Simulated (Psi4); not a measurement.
# HF/3-21G run of C2H3BFN (SMILES FB1C=NC1)

What is the vertical ionisation energy of C2H3BFN at HF/3-21G? 

The calculation is run with Psi4 1.11.

2 further runs of the same task are left out: 1 that didn't finish, 1 set aside as unsound or not needed. Runs told in other sessions of the task aren't counted.

## Step 1: The system as given

C2H3BFN: 8 atoms, total charge 0, spin state singlet. SMILES: `FB1C=NC1`. The coordinates come from a PBE0-D4/def2-TZVP relaxation.

Bond lengths: F1–B2 1.312 Å, B2–C3 1.553 Å, C3–N4 1.291 Å, B2–C5 1.580 Å, N4–C5 1.510 Å, C3–H6 1.087 Å, C5–H7 1.093 Å, C5–H8 1.090 Å. Some angles: F1–B2–C3 135.6°, F1–B2–C5 135.3°, C3–B2–C5 86.1°, B2–C3–N4 90.7°, C3–N4–C5 99.2°, B2–C5–N4 82.2°, B2–C3–H6 145.8°, N4–C3–H6 122.6°, B2–C5–H7 120.5°, B2–C5–H8 118.9°.

## Step 2: A single-point energy at HF/3-21G

File input.json:

```json
{
 "schema_name": "qcschema_input",
 "schema_version": 1,
 "molecule": {
  "schema_name": "qcschema_molecule",
  "schema_version": 2,
  "symbols": ["F", "B", "C", "N", "C", "H", "H", "H"],
  "geometry": [0.40288961, -1.90352113, 3.6252506, -0.0455424, -0.57598852, 1.58018899, 0.60282263, 2.13255593, 0.65346729, 0.57428777, 1.37685445, -1.66522666, -0.57013037, -1.21055856, -1.28936013, 1.2406052, 4.00792014, 1.19789739, 0.48584859, -2.70741062, -2.24159313, -2.51635931, -1.22775506, -1.96588209],
  "molecular_charge": 0,
  "molecular_multiplicity": 1,
  "fix_symmetry": "c1"
 },
 "driver": "energy",
 "model": {
  "method": "scf",
  "basis": "3-21G"
 },
 "keywords": {
  "puream": true,
  "e_convergence": 1e-09,
  "d_convergence": 1e-08,
  "scf_type": "pk",
  "scf_properties": ["MAYER_INDICES", "MULLIKEN_CHARGES", "LOWDIN_CHARGES"]
 }
}
```

Started as:

```bash
$ psi4 --qcschema input.json -n 1 --memory 2200MB
```

stdout:

```text
[...]
  Running in c1 symmetry.
[...]
  Nuclear repulsion =  145.302480544955358
[...]
  Multiplicity = 1
[...]
  Nalpha       = 18
  Nbeta        = 18
[...]
    Number of basis functions: 51
[...]
   @RHF iter   1:  -254.58910164865148   -7.82287e-01   5.72352e-03 ADIIS/DIIS
[...]
   @RHF iter  14:  -254.63707133454895   -4.51905e-12   6.59617e-09 DIIS
[...]
    Orbital Energies [Eh]
    ---------------------
    Doubly Occupied:
       1A    -26.206973     2A    -15.530164     3A    -11.211316
       4A    -11.195690     5A     -7.655240     6A     -1.629568
       7A     -1.291970     8A     -0.944834     9A     -0.811442
      10A     -0.748232    11A     -0.709592    12A     -0.698331
      13A     -0.684019    14A     -0.612098    15A     -0.572340
      16A     -0.473918    17A     -0.435671    18A     -0.401224
[...]
  @RHF Final Energy:  -254.63707133454895
   => Energetics <=
    Nuclear Repulsion Energy =            145.3024805449553583
    One-Electron Energy =                -636.2538660393898908
    Two-Electron Energy =                 236.3143141598855834
    Total Energy =                       -254.6370713345489492
[...]
 Multipole Moments:
 ------------------------------------------------------------------------------------
     Multipole            Electronic (a.u.)      Nuclear  (a.u.)        Total (a.u.)
 ------------------------------------------------------------------------------------
 L = 1.  Multiply by 2.5417464519 to convert [e a0] to [Debye]
 Dipole X            :          0.3398015           -0.6714293           -0.3316278
 Dipole Y            :         -1.4781020            1.3570595           -0.1210425
 Dipole Z            :          4.7064891           -4.4530754            0.2534137
 Magnitude           :                                                    0.4345651
[...]
  Mulliken Charges: (a.u.)
   Center  Symbol    Alpha    Beta     Spin     Total
       1     F     4.67179  4.67179  0.00000 -0.34358
       2     B     1.98035  1.98035  0.00000  1.03930
       3     C     3.17749  3.17749  0.00000 -0.35498
       4     N     3.70953  3.70953  0.00000 -0.41906
       5     C     3.31703  3.31703  0.00000 -0.63405
       6     H     0.38130  0.38130  0.00000  0.23740
       7     H     0.38493  0.38493  0.00000  0.23013
       8     H     0.37758  0.37758  0.00000  0.24484
   Total alpha = 18.00000, Total beta = 18.00000, Total charge =  0.00000
[...]
```

The result, in JSON:

```text
{
 "driver": "energy",
 "model": {
  "method": "scf",
  "basis": "3-21G"
 },
 "success": true,
 "return_result": -254.63707133454895,
 "properties": {
  "calcinfo_nbasis": 51,
  "calcinfo_nmo": 51,
  "calcinfo_nalpha": 18,
  "calcinfo_nbeta": 18,
  "calcinfo_natom": 8,
  "nuclear_repulsion_energy": 145.30248054495536,
  "return_energy": -254.63707133454895,
  "scf_one_electron_energy": -636.2538660393899,
  "scf_two_electron_energy": 236.31431415988558,
  "scf_dipole_moment": [-0.33162782682447545, -0.1210425295489348, 0.25341370105202277],
  "scf_total_energy": -254.63707133454895,
  "scf_iterations": 14
 }
}
```

Run time: 2.5 s. Hardware: 1 thread of Intel Xeon Platinum 8259CL at 2.50GHz (Skylake/Cascade Lake), shared host; peak memory 0.19 GiB.

## Step 3: The doublet cation: energy and forces at UHF/3-21G

File c2h3bfn.xyz:

```xyz
8
C2H3BFN
F      0.213200    -1.007300     1.918400
B     -0.024100    -0.304800     0.836200
C      0.319000     1.128500     0.345800
N      0.303900     0.728600    -0.881200
C     -0.301700    -0.640600    -0.682300
H      0.656500     2.120900     0.633900
H      0.257100    -1.432700    -1.186200
H     -1.331600    -0.649700    -1.040300
```

File run_ase.py:

```python
import numpy as np
from ase.calculators.psi4 import Psi4
from ase.io import read

a = read('c2h3bfn.xyz')
calc = Psi4(atoms=a, method='scf', basis='3-21G', memory='2200MB', num_threads=1, charge=1, multiplicity=2, label='psi4-calc', reference='uhf')
calc.psi4.set_options({'puream': True, 'e_convergence': 1e-09, 'd_convergence': 1e-08, 'scf_type': 'pk', 'maxiter': 100})
a.calc = calc

forces = a.get_forces()
print(f'energy: {a.get_potential_energy():.6f} eV')
print('forces / eV A^-1')
print(np.round(forces, 5))
```

Started as:

```bash
$ python run_ase.py
```

psi4-calc.dat, shortened:

```text
[...]
  Running in c1 symmetry.
[...]
  Nuclear repulsion =  145.302480494240513
[...]
  Multiplicity = 2
[...]
  Nalpha       = 18
  Nbeta        = 17
[...]
    Number of basis functions: 51
[...]
   @UHF iter   1:  -254.21117938557200   -4.04365e-01   7.38203e-03 ADIIS/DIIS
[...]
   @UHF iter  22:  -254.32898514066426   -1.25056e-12   7.86808e-09 DIIS
[...]
   @S^2 Observed:                1.047885922E+00
[...]
  @UHF Final Energy:  -254.32898514066426
   => Energetics <=
    Nuclear Repulsion Energy =            145.3024804942405126
    One-Electron Energy =                -626.5631767201643925
    Two-Electron Energy =                 226.9317110852596215
    Total Energy =                       -254.3289851406642583
  UHF NO Occupations:
  HONO-2 :   16  A 1.9979246
  HONO-1 :   17  A 1.8448359
  HONO-0 :   18  A 1.0000000
  LUNO+0 :   19  A 0.1551641
  LUNO+1 :   20  A 0.0020754
[...]
 Multipole Moments:
 ------------------------------------------------------------------------------------
     Multipole            Electronic (a.u.)      Nuclear  (a.u.)        Total (a.u.)
 ------------------------------------------------------------------------------------
 L = 1.  Multiply by 2.5417464519 to convert [e a0] to [Debye]
 Dipole X            :          0.4112647           -0.6714293           -0.2601646
 Dipole Y            :         -0.4177517            1.3570595            0.9393077
 Dipole Z            :          3.2986565           -4.4530754           -1.1544189
 Magnitude           :                                                    1.5108500
[...]
  -Total Gradient:
     Atom            X                  Y                   Z
    ------   -----------------  -----------------  -----------------
       1        0.005775097623    -0.004033200677    -0.000690059597
       2       -0.000610253543     0.021719263387    -0.005721956011
       3       -0.042055290950    -0.085052753658    -0.009687824758
       4        0.010887646932    -0.002715222241    -0.015319290651
       5        0.021575418809     0.066897016987     0.043220359569
       6        0.007422531395     0.011066456899    -0.003748337783
       7        0.002740278489    -0.007347804989    -0.005246824854
       8       -0.005735428754    -0.000533755706    -0.002806065914
[...]
```

On the terminal:

```text
energy: -6920.644192 eV
forces / eV A^-1
[[-0.29697  0.2074   0.03548]
 [ 0.03138 -1.11685  0.29423]
 [ 2.16257  4.37359  0.49817]
 [-0.55987  0.13962  0.78775]
 [-1.10945 -3.43998 -2.22248]
 [-0.38168 -0.56906  0.19275]
 [-0.14091  0.37784  0.2698 ]
 [ 0.29493  0.02745  0.14429]]
```

Wall time 3.3 s (1 thread of Intel Xeon Platinum 8259CL at 2.50GHz (Skylake/Cascade Lake), shared host); peak memory 0.2 GiB.

## Step 4: What came out

Level: HF/3-21G.

```
                                          quantity          value
                     singlet C2H3BFN: total energy  -254.63707 Eh
                    singlet C2H3BFN: dipole moment         1.10 D
                      singlet C2H3BFN: HOMO energy      -10.92 eV
                      singlet C2H3BFN: LUMO energy        2.67 eV
                    singlet C2H3BFN: HOMO–LUMO gap       13.59 eV
                      doublet cation: total energy  -254.32899 Eh
doublet cation: HOMO energy (highest over α and β)      -19.46 eV
 doublet cation: LUMO energy (lowest over α and β)       -6.25 eV
                              doublet cation: ⟨S²⟩          1.048
          doublet cation: largest force on an atom     4.904 eV/Å
vertical ionisation energy (to the doublet cation)       8.383 eV
```

What this shows: The vertical ionisation energy comes to 8.38 eV (809 kJ/mol). −ε(HOMO) before ionisation, 10.92 eV, is 2.53 eV above this ionisation energy. Mulliken charges (singlet C2H3BFN) run from -0.63 on C5 to +1.04 on B2; they depend strongly on the basis. ⟨S²⟩ (doublet cation) is 1.05 where a pure doublet has 0.75: the reference is spin-contaminated.
